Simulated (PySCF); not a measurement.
# PmF₆ (-3): ligand-field states, part 2 of 2

PySCF 2.14.0. Atoms count from 0. The steps go on from the part before.

## Step 5: Ligand-field states: state-averaged CASSCF (axial bond length × 1.05) in water

What the job is given:

```
{"job": {"kind": "lf", "basis": {"metal": "x2c-TZVPall", "ligand": "x2c-SVPall"}, "nevpt": false, "solvent": "water", "reuse": true}, "charge": -3, "metal": "Pm", "open_shell": "f4"}
Pm     0.000000     0.000000     0.000000
F      0.000000     0.000000     2.383500
F      0.000000     0.000000    -2.383500
F      2.270000     0.000000     0.000000
F     -2.270000     0.000000     0.000000
F      0.000000     2.270000     0.000000
F     -0.000000    -2.270000     0.000000
```

Method: state-averaged CASSCF of the metal f shell, state-interaction spin-orbit coupling.

The log of the run:

```text
basis functions 188, electrons 118, active (4e, 7o)
start from the orbitals of the previous structure
stage 1: DIIS on the effective Fock matrix, level shift 0.30
cycle   1  E = -10612.8280870090  dE = -1.061e+04  max|g| = 2.195e+01
cycle   2  E = -10613.8616359329  dE = -1.034e+00  max|g| = 4.104e-01
cycle   3  E = -10613.9110512219  dE = -4.942e-02  max|g| = 9.839e-02
cycle   4  E = -10613.9059131087  dE =  5.138e-03  max|g| = 1.598e-01
cycle   5  E = -10613.9154508922  dE = -9.538e-03  max|g| = 1.049e-01
cycle   6  E = -10613.9186129446  dE = -3.162e-03  max|g| = 5.409e-02
cycle   7  E = -10613.9206680283  dE = -2.055e-03  max|g| = 1.876e-02
cycle   8  E = -10613.9207842411  dE = -1.162e-04  max|g| = 1.216e-02
cycle   9  E = -10613.9208022764  dE = -1.804e-05  max|g| = 1.953e-02
cycle  10  E = -10613.9207824403  dE =  1.984e-05  max|g| = 2.151e-02
cycle  11  E = -10613.9207657053  dE =  1.673e-05  max|g| = 2.283e-02
cycle  12  E = -10613.9207522669  dE =  1.344e-05  max|g| = 2.373e-02
cycle  13  E = -10613.9207418510  dE =  1.042e-05  max|g| = 2.455e-02
cycle  14  E = -10613.9207156030  dE =  2.625e-05  max|g| = 2.703e-02
cycle  15  E = -10613.9207026827  dE =  1.292e-05  max|g| = 2.831e-02
cycle  16  E = -10613.9206733332  dE =  2.935e-05  max|g| = 3.021e-02
cycle  17  E = -10613.9206695716  dE =  3.762e-06  max|g| = 3.200e-02
cycle  18  E = -10613.9207199793  dE = -5.041e-05  max|g| = 3.027e-02
cycle  19  E = -10613.9207621692  dE = -4.219e-05  max|g| = 2.632e-02
cycle  20  E = -10613.9207868308  dE = -2.466e-05  max|g| = 2.641e-02
cycle  21  E = -10613.9207684713  dE =  1.836e-05  max|g| = 2.601e-02
cycle  22  E = -10613.9207455100  dE =  2.296e-05  max|g| = 2.702e-02
cycle  23  E = -10613.9207180260  dE =  2.748e-05  max|g| = 2.801e-02
cycle  24  E = -10613.9206718434  dE =  4.618e-05  max|g| = 2.907e-02
cycle  25  E = -10613.9206413776  dE =  3.047e-05  max|g| = 2.800e-02
cycle  26  E = -10613.9206719836  dE = -3.061e-05  max|g| = 1.991e-02
stage 2: quasi-Newton rotations from the point of smallest gradient
cycle  28  E = -10613.9209732772  dE = -1.890e-04  max|g| = 2.040e-03
cycle  29  E = -10613.9209830776  dE = -9.800e-06  max|g| = 1.596e-03
cycle  30  E = -10613.9209843678  dE = -1.290e-06  max|g| = 4.428e-04
cycle  31  E = -10613.9209844707  dE = -1.028e-07  max|g| = 4.829e-05
cycle  32  E = -10613.9209844758  dE = -5.162e-09  max|g| = 2.140e-05
cycle  33  E = -10613.9209844764  dE = -5.330e-10  max|g| = 6.390e-06
converged average energy = -10613.9209844764

 mult deg   label        CASSCF/cm-1   NEVPT2/cm-1
   5   1   5B2g                0.0
   5   1   5A1g               28.5
   5   2   5Eg                39.8
   5   1   5A2g              103.6
   5   2   5Eg               128.9
   5   1   5B1g              419.4
   5   1   5B2g              511.3
   5   1   5A1g              598.6
   5   2   5Eg               672.3
   5   1   5B1g              767.3
   5   1   5B1g            14714.8
   5   2   5Eg             14953.7
   5   1   5B2g            14992.6
   5   1   5A1g            15061.6
   5   1   5A2g            15342.3
   5   2   5Eg             15497.9
   3   1   3A2g            17826.0
   3   2   3Eg             17834.4
   3   1   3B2g            17852.4
   3   2   3Eg             17891.5
   3   1   3B1g            17933.5
   3   2   3Eg             17990.4
   3   1   3A2g            17997.2
   3   1   3A1g            18006.9
   3   2   3Eg             18021.6
   3   1   3B2g            18023.7
   3   1   3B1g            18027.4
   3   1   3A2g            22446.9
   3   2   3Eg             22450.3
   3   1   3B1g            22511.8
   3   1   3A1g            22514.1
   5   1   5A1g            22954.1
   3   2   3Eg             22994.9
   3   1   3B2g            23131.7
   3   2   3Eg             23255.1
   3   1   3A2g            23321.5
   5   2   5Eg             23326.9
   5   1   5A2g            23362.1
   5   1   5B1g            23576.5
   5   1   5A1g            23741.5
   5   1   5B2g            24066.1
   5   2   5Eg             24116.9
   3   1   3B2g            24264.8
   3   1   3A1g            24272.7
   3   2   3Eg             24291.4
   3   2   3Eg             24336.7
   3   1   3A2g            24375.0
   3   1   3B1g            24380.5
   3   1   3A1g            24429.9
   3   1   3B1g            25048.0
   3   2   3Eg             25060.1
   3   1   3A1g            25090.2
   3   1   3A2g            25096.4
   3   1   3A1g            25119.1
   3   1   3B2g            25212.9
   3   2   3Eg             25246.5
   3   1   3A2g            25355.7
   3   2   3Eg             25479.3
   3   1   3A1g            25552.8
   3   2   3Eg             25613.4

spin-orbit levels / cm-1
      0.00  x1  5Eg 0.41 5B2g 0.22 5A1g 0.16
     37.07  x2  5Eg 0.36 5Eg 0.21 5A1g 0.17
    291.41  x1  5B1g 0.25 5B2g 0.25 5Eg 0.21
    298.28  x1  5Eg 0.30 5B2g 0.27 5B1g 0.26
    350.14  x1  5Eg 0.23 5A2g 0.21 5A1g 0.17
    370.80  x2  5Eg 0.23 5Eg 0.21 5B2g 0.14
    397.05  x1  5Eg 0.28 5A1g 0.23 5Eg 0.19
   1673.82  x1  5Eg 0.29 5A2g 0.27 5B2g 0.21
   1724.50  x1  5A1g 0.26 5Eg 0.21 5B2g 0.13
   1732.19  x2  5Eg 0.26 5Eg 0.20 5Eg 0.17
   1752.36  x2  5Eg 0.34 5B1g 0.21 5B2g 0.15
   1793.00  x1  5A2g 0.25 5A1g 0.19 5Eg 0.18
   1793.48  x1  5Eg 0.26 5A1g 0.23 5B1g 0.17
   1867.20  x2  5Eg 0.32 5Eg 0.18 5A1g 0.17
   1881.57  x1  5B2g 0.31 5Eg 0.27 5B1g 0.16
   3368.06  x1  5Eg 0.28 5B2g 0.20 5Eg 0.15
   3374.23  x2  5Eg 0.23 5A2g 0.20 5B2g 0.16
   3408.46  x1  5Eg 0.55 5B1g 0.18 5Eg 0.11
   3437.06  x1  5B2g 0.23 5A1g 0.20 5Eg 0.15
   3447.48  x2  5Eg 0.24 5A1g 0.20 5Eg 0.11
   3448.43  x1  5B1g 0.40 5Eg 0.33 5A2g 0.13
   3520.84  x1  5B2g 0.26 5Eg 0.22 5A1g 0.19
   3523.84  x1  5Eg 0.36 5A1g 0.27 5B1g 0.15
   3541.43  x2  5Eg 0.45 5Eg 0.26 5B2g 0.10
   3546.93  x1  5B1g 0.28 5B2g 0.27 5A1g 0.15
   5136.03  x2  5Eg 0.38 5Eg 0.32 5Eg 0.08
   5145.10  x1  5B2g 0.32 5A2g 0.26 5Eg 0.14
   5172.24  x1  5A1g 0.26 5B1g 0.25 5A2g 0.14
   5181.60  x1  5B2g 0.36 5A2g 0.20 5Eg 0.19
   5211.75  x1  5A1g 0.30 5B1g 0.28 5Eg 0.16
```

Run time: 30 s. Hardware: 1 thread of Intel Xeon Platinum 8488C, shared host; peak memory 0.57 GiB.

Warnings kept with the result: spin Hamiltonian not valid, low-lying orbital states.

From this job:

```csv
quantity,value
spin-orbit constant ζ,1058 cm⁻¹
```

Powder susceptibility:

```csv
T (K),χT (cm³ K/mol),μ(eff)
2,0.044,0.59
20,0.396,1.78
100,0.674,2.32
300,0.901,2.68
```

## Step 6: Ligand-field states: state-averaged CASSCF (axial bond length × 1.1) in water

The job, as its differences from that of step 5:

```diff
@@ -2,4 +2,4 @@
 Pm     0.000000     0.000000     0.000000
-F      0.000000     0.000000     2.383500
-F      0.000000     0.000000    -2.383500
+F      0.000000     0.000000     2.497000
+F      0.000000     0.000000    -2.497000
 F      2.270000     0.000000     0.000000
```

With the program's defaults for keys left out, this is: state-averaged CASSCF of the metal f shell, state-interaction spin-orbit coupling.

The log of the run:

```text
basis functions 188, electrons 118, active (4e, 7o)
start from the orbitals of the previous structure
stage 1: DIIS on the effective Fock matrix, level shift 0.30
cycle   1  E = -10613.7578783891  dE = -1.061e+04  max|g| = 1.006e+01
cycle   2  E = -10613.9029201039  dE = -1.450e-01  max|g| = 1.365e-01
cycle   3  E = -10613.9104136184  dE = -7.494e-03  max|g| = 3.397e-02
cycle   4  E = -10613.9084532904  dE =  1.960e-03  max|g| = 8.669e-02
cycle   5  E = -10613.9094154811  dE = -9.622e-04  max|g| = 7.722e-02
cycle   6  E = -10613.9110687925  dE = -1.653e-03  max|g| = 4.290e-02
cycle   7  E = -10613.9112347186  dE = -1.659e-04  max|g| = 5.053e-02
cycle   8  E = -10613.9112066162  dE =  2.810e-05  max|g| = 4.914e-02
cycle   9  E = -10613.9110022482  dE =  2.044e-04  max|g| = 5.494e-02
cycle  10  E = -10613.9107224714  dE =  2.798e-04  max|g| = 6.126e-02
cycle  11  E = -10613.9102985904  dE =  4.239e-04  max|g| = 6.933e-02
cycle  12  E = -10613.9097032384  dE =  5.954e-04  max|g| = 7.910e-02
cycle  13  E = -10613.9089122954  dE =  7.909e-04  max|g| = 9.029e-02
cycle  14  E = -10613.9076626051  dE =  1.250e-03  max|g| = 1.044e-01
cycle  15  E = -10613.9058403869  dE =  1.822e-03  max|g| = 1.241e-01
stage 2: quasi-Newton rotations from the point of smallest gradient
cycle  17  E = -10613.9119127205  dE = -1.499e-03  max|g| = 9.338e-03
cycle  18  E = -10613.9120171356  dE = -1.044e-04  max|g| = 5.615e-03
cycle  19  E = -10613.9120314623  dE = -1.433e-05  max|g| = 1.472e-03
cycle  20  E = -10613.9120325862  dE = -1.124e-06  max|g| = 2.442e-04
cycle  21  E = -10613.9120326386  dE = -5.242e-08  max|g| = 5.062e-05
cycle  22  E = -10613.9120326442  dE = -5.517e-09  max|g| = 2.514e-05
cycle  23  E = -10613.9120326449  dE = -7.331e-10  max|g| = 5.090e-06
converged average energy = -10613.9120326449

 mult deg   label        CASSCF/cm-1   NEVPT2/cm-1
   5   1   5B2g                0.0
   5   2   5Eg                52.2
   5   1   5A1g               61.4
   5   1   5A2g              135.0
   5   2   5Eg               188.8
   5   1   5B1g              340.1
   5   1   5B2g              430.9
   5   1   5A1g              668.0
   5   2   5Eg               717.6
   5   1   5B1g              781.2
   5   1   5B1g            14754.3
   5   2   5Eg             14968.4
   5   1   5B2g            15038.2
   5   1   5A1g            15094.0
   5   1   5A2g            15268.2
   5   2   5Eg             15544.6
   3   1   3A2g            17848.9
   3   2   3Eg             17857.7
   3   1   3B2g            17870.9
   3   2   3Eg             17942.4
   3   1   3B1g            17953.6
   3   1   3A2g            18011.5
   3   2   3Eg             18014.9
   3   1   3A1g            18025.2
   3   2   3Eg             18052.0
   3   1   3B1g            18065.7
   3   1   3B2g            18065.9
   3   1   3A2g            22495.0
   3   2   3Eg             22508.9
   3   1   3A1g            22560.0
   3   1   3B1g            22570.9
   3   2   3Eg             22907.8
   5   1   5A1g            23018.7
   3   1   3B2g            23198.6
   3   2   3Eg             23315.3
   5   2   5Eg             23366.3
   3   1   3A2g            23396.1
   5   1   5A2g            23426.0
   5   1   5B1g            23552.4
   5   1   5A1g            23829.3
   5   1   5B2g            24057.0
   5   2   5Eg             24145.6
   3   1   3B2g            24317.9
   3   1   3A1g            24329.9
   3   2   3Eg             24358.6
   3   2   3Eg             24383.8
   3   1   3B1g            24415.1
   3   1   3A2g            24422.3
   3   1   3A1g            24472.7
   3   1   3B1g            25048.6
   3   2   3Eg             25077.9
   3   1   3A1g            25130.0
   3   1   3A2g            25164.0
   3   1   3B2g            25195.3
   3   1   3A1g            25196.3
   3   2   3Eg             25240.0
   3   1   3A2g            25339.0
   3   1   3A1g            25521.9
   3   2   3Eg             25556.8
   3   2   3Eg             25607.7

spin-orbit levels / cm-1
      0.00  x1  5Eg 0.43 5B2g 0.21 5A1g 0.16
     56.97  x2  5Eg 0.34 5Eg 0.22 5A1g 0.17
    237.07  x1  5B1g 0.29 5B2g 0.25 5Eg 0.22
    243.79  x1  5B1g 0.30 5B2g 0.28 5Eg 0.27
    355.85  x1  5Eg 0.21 5A2g 0.21 5Eg 0.17
    390.75  x2  5Eg 0.23 5Eg 0.20 5B2g 0.13
    429.13  x1  5Eg 0.29 5A1g 0.23 5Eg 0.18
   1651.66  x1  5A2g 0.29 5Eg 0.27 5B2g 0.20
   1704.51  x1  5A1g 0.27 5Eg 0.21 5B2g 0.11
   1721.11  x2  5Eg 0.27 5B1g 0.21 5B2g 0.17
   1756.04  x2  5Eg 0.36 5Eg 0.18 5Eg 0.16
   1815.34  x1  5A2g 0.25 5Eg 0.19 5A1g 0.18
   1822.92  x1  5Eg 0.27 5A1g 0.23 5B1g 0.18
   1874.39  x2  5Eg 0.37 5Eg 0.20 5A1g 0.20
   1895.42  x1  5B2g 0.31 5Eg 0.28 5B1g 0.19
   3350.48  x2  5Eg 0.21 5A2g 0.19 5B2g 0.15
   3377.34  x1  5Eg 0.24 5Eg 0.20 5B2g 0.18
   3415.77  x1  5B2g 0.38 5Eg 0.26 5A1g 0.12
   3419.00  x1  5Eg 0.51 5B1g 0.18 5Eg 0.11
   3419.83  x1  5B1g 0.51 5Eg 0.33 5A2g 0.09
   3471.80  x2  5Eg 0.24 5A1g 0.17 5Eg 0.12
   3533.24  x1  5Eg 0.38 5A1g 0.32 5B1g 0.11
   3533.56  x1  5A1g 0.26 5Eg 0.23 5A1g 0.14
   3558.00  x2  5Eg 0.45 5Eg 0.29 5B2g 0.09
   3564.55  x1  5B1g 0.30 5B2g 0.26 5A1g 0.15
   5144.87  x2  5Eg 0.38 5Eg 0.34 5Eg 0.07
   5155.53  x1  5B1g 0.28 5A1g 0.24 5Eg 0.18
   5162.10  x1  5B2g 0.32 5Eg 0.22 5A2g 0.20
   5162.57  x1  5B2g 0.30 5A2g 0.27 5Eg 0.13
   5230.34  x1  5A1g 0.30 5B1g 0.29 5Eg 0.17
```

It took 24 s on 1 thread of Intel Xeon Platinum 8488C, shared host; peak memory 0.57 GiB.

Warnings kept with the result: spin Hamiltonian not valid, low-lying orbital states.

Key values:

```csv
quantity,value
spin-orbit constant ζ,1059 cm⁻¹
```

Powder susceptibility:

```csv
T (K),χT (cm³ K/mol),μ(eff)
2,0.029,0.48
20,0.288,1.52
100,0.671,2.32
300,0.906,2.69
```

## Step 7: Ligand field across the series

From the CASSCF states (cm⁻¹; the spread is that of the fitted one-electron ligand-field levels):

```csv
step,setting,ground state,next state,orbital spread,ζ,"μ(eff), 300 K"
2,as given,5A1g,5T2g at 21,1482,1057,2.67
3,axial bond length × 0.9,5Eg,5A1g at 209,2750,1053,2.51
4,axial bond length × 0.95,5Eg,5A1g at 54,1997,1055,2.62
5,axial bond length × 1.05,5B2g,5A1g at 28,1498,1058,2.68
6,axial bond length × 1.1,5B2g,5Eg at 52,1547,1059,2.69
```

## Step 8: Summary of results

This closing draws on all 2 parts.

```
                                                                 quantity       value
           spin-orbit constant ζ (step 2, state-averaged CASSCF in water)   1057 cm⁻¹
        ground multiplicity, μ(eff) at 300 K (step 2, 6 donors at 2.27 Å)  5, 2.67 μB
ground multiplicity, μ(eff) at 300 K (step 3, 6 donors at 2.04 to 2.27 Å)  5, 2.51 μB
ground multiplicity, μ(eff) at 300 K (step 4, 6 donors at 2.16 to 2.27 Å)  5, 2.62 μB
ground multiplicity, μ(eff) at 300 K (step 5, 6 donors at 2.27 to 2.38 Å)  5, 2.68 μB
ground multiplicity, μ(eff) at 300 K (step 6, 6 donors at 2.27 to 2.50 Å)  5, 2.69 μB
```

In step 2, χT goes from 0.55 at 2 K to 0.89 cm³ K/mol at 300 K, as higher levels fill or mix in. The spread of the ligand-field levels runs from 1482 cm⁻¹ (as given) to 2750 cm⁻¹ (axial bond length × 0.9); μ(eff) at 300 K: 2.51 to 2.69 μB.
